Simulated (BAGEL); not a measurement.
**HF/STO-3G (density fitting with qzvpp-jkfit) run of [CuH4O2]+ ([Cu(H2O)2]+)**

Aim: the energy change on altering one bond length of [CuH4O2]+ ([Cu(H2O)2]+) at HF/STO-3G (density fitting with qzvpp-jkfit), from 2 runs. 

The results are computed with BAGEL 1.2.2.

11 further runs of the same task are left out: 9 that didn't finish, 2 set aside as unsound or not needed.

## 1. The system as given

[CuH4O2]+ has 7 atoms, charge +1, and is taken as a singlet. As SMILES, `[OH2]->[Cu+]<-[OH2]`. The shape comes from GFN2-xTB, which is rough for such elements, and wasn't checked as a minimum. This is one conformer, not always the lowest.

Bond lengths: Cu1–O2 1.917 Å, Cu1–O5 1.917 Å, O2–H3 0.966 Å, O2–H4 0.966 Å, O5–H6 0.966 Å, O5–H7 0.966 Å. Angles: O2–Cu1–O5 179.5°, Cu1–O2–H3 115.6°, Cu1–O2–H4 115.9°, Cu1–O5–H6 115.6°, Cu1–O5–H7 115.9°, H3–O2–H4 108.8°, H6–O5–H7 108.8°.

## 2. A single-point energy at HF/STO-3G (density fitting with qzvpp-jkfit)

input.json reads:

```json
{ "bagel" : [

{
  "title" : "molecule",
  "basis" : "sto-3g",
  "df_basis" : "qzvpp-jkfit",
  "angstrom" : "true",
  "geometry" : [
    { "atom" : "Cu", "xyz" : [       0.002710,      -0.001390,       0.000160 ] },
    { "atom" : "O", "xyz" : [       0.009320,       0.001250,       1.916820 ] },
    { "atom" : "H", "xyz" : [      -0.534190,       0.681520,       2.335310 ] },
    { "atom" : "H", "xyz" : [       0.879380,      -0.002430,       2.335600 ] },
    { "atom" : "O", "xyz" : [      -0.018310,       0.002750,      -1.916770 ] },
    { "atom" : "H", "xyz" : [      -0.892850,      -0.035840,      -2.325130 ] },
    { "atom" : "H", "xyz" : [       0.553930,      -0.645860,      -2.346000 ] }
  ]
},

{
  "title" : "hf",
  "charge" : 1
},

{
  "title" : "print",
  "file" : "orbitals.molden",
  "orbitals" : "true"
}

]}
```

Launch:

```bash
$ BAGEL_NUM_THREADS=1 BAGEL input.json > input.out
```

The log of the run:

```text
* using 1 threads per process

  ===============================================================
  ===============================================================

  *** Geometry ***

  { "atom" : "Cu", "xyz" : [      0.005121,     -0.002627,      0.000302 ] },
  { "atom" : "O", "xyz" : [      0.017612,      0.002362,      3.622265 ] },
  { "atom" : "H", "xyz" : [     -1.009473,      1.287886,      4.413096 ] },
  { "atom" : "H", "xyz" : [      1.661787,     -0.004592,      4.413644 ] },
  { "atom" : "O", "xyz" : [     -0.034601,      0.005197,     -3.622170 ] },
  { "atom" : "H", "xyz" : [     -1.687242,     -0.067728,     -4.393859 ] },
  { "atom" : "H", "xyz" : [      1.046776,     -1.220499,     -4.433297 ] },

  Number of auxiliary basis functions:      490

  Since a DF basis is specified, we compute 2- and 3-index integrals:
    o Being stored without compression. Storage requirement is 0.004 GB

  Number of basis functions:       32
  Number of electrons      :       49

    * METHOD: MOLECULE                             0.15

  *** RHF ***

  === Nuclear Repulsion ===
   184.0922736133

      * DIIS with orbital gradients will be used.

  === RHF iteration (sto-3g) ===
      0      -1765.43081444          0.05730600           0.02
      1      -1767.02991857          0.07468495           0.02
      2      -1768.37875591          0.03764989           0.02
      3      -1769.34831846          0.04041025           0.02
      4      -1769.24624152          0.04267735           0.02
      5      -1770.08884904          0.00851252           0.02
      6      -1770.12161984          0.00111363           0.02
      7      -1770.12242205          0.00047746           0.02
      8      -1770.12263344          0.00031696           0.02
      9      -1770.12275719          0.00027026           0.02
[... 70 lines of this table left out ...]
     80      -1770.12333526          0.00000001           0.02
     81      -1770.12333526          0.00000001           0.02
     82      -1770.12333526          0.00000001           0.02
     83      -1770.12333526          0.00000001           0.02
    * SCF iteration converged.

    * Permanent dipole moment:
           (    0.001591,    -0.001166,    -0.000356) a.u.

    * METHOD: HF                                   1.73

    * METHOD: PRINT                                0.00

  ===============================================================
```

It took 2 s on 1 thread of Arm Neoverse V2, shared host; peak memory 0.081 GiB.

## 3. The distorted shape at the same level

hf.json reads:

```json
{ "bagel": [

{
  "title": "molecule",
  "basis": "sto-3g",
  "df_basis": "qzvpp-jkfit",
  "angstrom": true,
  "geometry": [
    { "atom": "Cu", "xyz": [   -0.127757,   -0.000838,   -0.062637 ] },
    { "atom": "O", "xyz": [   -0.121147,    0.001802,    1.854023 ] },
    { "atom": "H", "xyz": [   -0.664657,    0.682072,    2.272513 ] },
    { "atom": "H", "xyz": [    0.879380,   -0.002430,    2.335600 ] },
    { "atom": "O", "xyz": [   -0.148777,    0.003302,   -1.979567 ] },
    { "atom": "H", "xyz": [   -1.023317,   -0.035288,   -2.387927 ] },
    { "atom": "H", "xyz": [    0.423463,   -0.645308,   -2.408797 ] }
  ]
},
{ "title": "hf", "charge": 1 },
{ "title": "print", "file": "orbitals.molden", "orbitals": true }

]}
```

Launch:

```bash
$ BAGEL_NUM_THREADS=1 BAGEL hf.json > hf.out
```

The log of the run:

```text
* using 1 threads per process

  ===============================================================
  ===============================================================

  *** Geometry ***

  { "atom" : "Cu", "xyz" : [     -0.241426,     -0.001584,     -0.118367 ] },
  { "atom" : "O", "xyz" : [     -0.228935,      0.003405,      3.503596 ] },
  { "atom" : "H", "xyz" : [     -1.256020,      1.288929,      4.294427 ] },
  { "atom" : "H", "xyz" : [      1.661787,     -0.004592,      4.413644 ] },
  { "atom" : "O", "xyz" : [     -0.281148,      0.006240,     -3.740839 ] },
  { "atom" : "H", "xyz" : [     -1.933789,     -0.066685,     -4.512528 ] },
  { "atom" : "H", "xyz" : [      0.800229,     -1.219455,     -4.551967 ] },

  Number of auxiliary basis functions:      490

  Since a DF basis is specified, we compute 2- and 3-index integrals:
    o Being stored without compression. Storage requirement is 0.004 GB

  Number of basis functions:       32
  Number of electrons      :       49

    * METHOD: MOLECULE                             0.15

  *** RHF ***

  === Nuclear Repulsion ===
   183.2210224783

      * DIIS with orbital gradients will be used.

  === RHF iteration (sto-3g) ===
      0      -1757.74791961          0.09549249           0.02
      1      -1757.82369523          0.12297862           0.02
      2      -1767.11909863          0.07308261           0.02
      3      -1768.86957723          0.04485371           0.02
      4      -1769.47803459          0.03774932           0.02
      5      -1769.57817055          0.03638444           0.02
      6      -1769.22045064          0.03109967           0.02
      7      -1769.88421772          0.02446633           0.02
      8      -1770.06802063          0.01012430           0.02
      9      -1770.10481000          0.00247656           0.02
[... 53 lines of this table left out ...]
     63      -1770.10867851          0.00000001           0.02
     64      -1770.10867851          0.00000001           0.02
     65      -1770.10867851          0.00000001           0.02
     66      -1770.10867851          0.00000001           0.02
    * SCF iteration converged.

    * Permanent dipole moment:
           (   -0.070982,     0.001922,     0.010462) a.u.

    * METHOD: HF                                   1.38

    * METHOD: PRINT                                0.00

  ===============================================================
```

Run time: 1.7 s. Hardware: 1 thread of Arm Neoverse V2, shared host; peak memory 0.081 GiB.

## 4. What came out

Level: HF/STO-3G (density fitting with qzvpp-jkfit).

| quantity | value |
| --- | --- |
| first shape: total energy | -1770.12334 Eh |
| first shape: HOMO energy | -10.22 eV |
| first shape: LUMO energy | -1.53 eV |
| first shape: HOMO–LUMO gap | 8.68 eV |
| distorted shape: total energy | -1770.10868 Eh |
| distorted shape: HOMO energy | -10.21 eV |
| distorted shape: LUMO energy | -1.50 eV |
| distorted shape: HOMO–LUMO gap | 8.70 eV |
| energy change with the O2–H4 bond stretched from 0.966 to 1.110 Å | 0.399 eV |

What this shows: With the O2–H4 bond stretched from 0.966 to 1.110 Å the energy rises by 0.40 eV (38.5 kJ/mol). The first shape isn't relaxed at this level, so the change isn't measured from a minimum. The minimal basis adds a large error of its own.
